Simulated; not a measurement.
**CH4BClSi: rigid scan of one bond length from a Python script**

How does the energy of CH4BClSi change as one bond is stretched? Aim: a rigid scan of one bond length, for CH4BClSi, run from a script.

Program: an electronic-structure code through its Python package. Level of theory: r2SCAN0/cc-pVDZ. These are calculated values, not measurements.

## 1. The structure

Bond lengths: Cl1–Si2 2.114 Å, Si2–B3 2.029 Å, Si2–C4 1.777 Å, B3–C4 1.581 Å, Si2–H5 1.466 Å, B3–H6 1.194 Å, C4–H7 1.068 Å, C4–H8 1.133 Å. Angles (14 of 15 angles, heavy atoms first): Cl1–Si2–B3 107.3°, Cl1–Si2–C4 111.8°, B3–Si2–C4 48.5°, Si2–B3–C4 57.4°, Si2–C4–B3 74.1°, Cl1–Si2–H5 122.3°, B3–Si2–H5 106.1°, C4–Si2–H5 125.6°, Si2–B3–H6 151.2°, C4–B3–H6 150.6°, Si2–C4–H7 118.8°, Si2–C4–H8 111.5°, B3–C4–H7 117.5°, B3–C4–H8 108.8°.

The script holds or builds the structure itself.

## 2. The code

Input file scan_ch4bclsi.py:

```python
"""Stretching a bond of CH4BClSi, the rest held rigid."""

import warnings

import dft as az
import numpy as np

GEOMETRY = """
Cl    1.63610    1.72860   -1.09840
Si   -0.16080    0.65270   -0.81160
B    -0.18520    0.02010    1.11620
C     0.13380   -0.94600   -0.09370
H    -1.47760    1.24770   -1.06010
H    -0.22250    0.24060    2.28940
H     1.11680   -1.36110   -0.14820
H    -0.74850   -1.63980   -0.24940
"""

warnings.simplefilter("ignore", az.DeckWarning)

system = az.Crystal.molecule()
for line in GEOMETRY.strip().splitlines():
    symbol, *xyz = line.split()
    system = system.atom(symbol, [float(v) for v in xyz])

symbols = [site.symbol for site in system.cartesian_sites]
start = np.array([site.position_ang for site in system.cartesian_sites])
axis = (start[4] - start[1]) / np.linalg.norm(start[4] - start[1])
moving = [4]
lengths, energies = [1.29, 1.349, 1.408, 1.466, 1.525, 1.583, 1.642, 1.73], []
for length in lengths:
    xyz = start.copy()
    xyz[moving] += (length - np.linalg.norm(start[4] - start[1])) * axis
    point = az.Crystal.molecule()
    for symbol, place in zip(symbols, xyz):
        point = point.atom(symbol, place.tolist())
    model = point.calculation()
    model = model.basis(gaussian="cc-pVDZ")
    model = model.functional("R2SCAN0")
    report = model.run().report
    energies.append(report["free_energy_ev"])
    print(f"r = {length:6.3f} A  E = {energies[-1]:.5f} eV  <S^2> = {abs(report['mean_field']['state']['spin_squared']):.3f}")

# quartic fit about the minimum
fit = np.polynomial.Polynomial.fit(lengths, np.array(energies) - min(energies), 4).convert()
roots = [r.real for r in fit.deriv().roots() if abs(r.imag) < 1e-9 and fit.deriv(2)(r.real) > 0]
r_e = min(roots, key=lambda r: abs(r - lengths[int(np.argmin(energies))]))
print(f"minimum of the fit at {r_e:.4f} A, force constant {fit.deriv(2)(r_e):.2f} eV/A^2")
```

## 3. The input behind the calls

The package turns the script's settings into the engine's input (first run):

```yaml
crystal:
  periodic: [false, false, false]
  atoms:
    - { symbol: Cl, position_ang: [1.6361, 1.7286, -1.0984] }
    - { symbol: Si, position_ang: [-0.1608, 0.6527, -0.8116] }
    - { symbol: B, position_ang: [-0.1852, 0.0201, 1.1162] }
    - { symbol: C, position_ang: [0.1338, -0.946, -0.0937] }
    - { symbol: H, position_ang: [-1.3193548803088406, 1.17619647158548, -1.030236761662171] }
    - { symbol: H, position_ang: [-0.2225, 0.2406, 2.2894] }
    - { symbol: H, position_ang: [1.1168, -1.3611, -0.1482] }
    - { symbol: H, position_ang: [-0.7485, -1.6398, -0.2494] }
basis:
  gaussian:
    orbitals: cc-pVDZ
hamiltonian:
  xc: r2scan0
```

## 4. The run

Launch:

```
python scan_ch4bclsi.py
```

Output:

```text
r =  1.290 A  E = -22173.72761 eV  <S^2> = 0.000
r =  1.349 A  E = -22173.97639 eV  <S^2> = 0.000
r =  1.408 A  E = -22174.11226 eV  <S^2> = 0.000
r =  1.466 A  E = -22174.15917 eV  <S^2> = 0.000
r =  1.525 A  E = -22174.13789 eV  <S^2> = 0.000
r =  1.583 A  E = -22174.06435 eV  <S^2> = 0.000
r =  1.642 A  E = -22173.94868 eV  <S^2> = 0.000
r =  1.730 A  E = -22173.72142 eV  <S^2> = 0.000
minimum of the fit at 1.4750 A, force constant 19.25 eV/A^2
```

It took 49 s on 1 thread of Arm Neoverse V1, shared host; peak memory 0.24 GiB.

## 5. Inputs of later runs

The engine's inputs for some of the other runs:

Run 5, against run 1:

```diff
@@ -8 +8 @@
-    - { symbol: H, position_ang: [-1.3193548803088406, 1.17619647158548, -1.030236761662171] }
+    - { symbol: H, position_ang: [-1.5304094515278928, 1.2715621078820598, -1.070065939174272] }
```

Run 7, against run 1:

```diff
@@ -8 +8 @@
-    - { symbol: H, position_ang: [-1.3193548803088406, 1.17619647158548, -1.030236761662171] }
+    - { symbol: H, position_ang: [-1.6354876848582296, 1.3190420204212079, -1.0898957849994457] }
```

Run 8, against run 1:

```diff
@@ -8 +8 @@
-    - { symbol: H, position_ang: [-1.3193548803088406, 1.17619647158548, -1.030236761662171] }
+    - { symbol: H, position_ang: [-1.7145208859955767, 1.35475340763014, -1.1048105408337643] }
```

## 6. The runs side by side

From the records of these 8 runs:

| run | distance (Å) | energy from run 4 (eV) | SCF cycles | CPU time (s) |
| --- | --- | --- | --- | --- |
| 1 | 1.29 | 0.4316 | 17 | 5.6 |
| 2 | 1.35 | 0.1828 | 17 | 6 |
| 3 | 1.41 | 0.0469 | 17 | 6 |
| 4 | 1.47 | 0.0000 | 17 | 6 |
| 5 | 1.52 | 0.0213 | 20 | 6 |
| 6 | 1.58 | 0.0948 | 19 | 5.6 |
| 7 | 1.64 | 0.2105 | 20 | 6.4 |
| 8 | 1.73 | 0.4377 | 20 | 6.4 |

## 7. Results

| quantity | value |
| --- | --- |
| bond length at the fit's minimum | 1.4750 Å |
| runs compared | 8 |
| range of energy | 0.438 eV |
| lowest point, distance (Å) | 1.47 |

**Reading.** The lowest point, at 1.47, lies inside the range. The ends stand 0.432 and 0.438 eV above it. Reading the output:
- The rest of the molecule is held rigid at a force-field or estimated start geometry, and the basis set is modest; single-reference methods fail as a bond breaks.
- The orbitals are restricted, so S² is zero by construction.
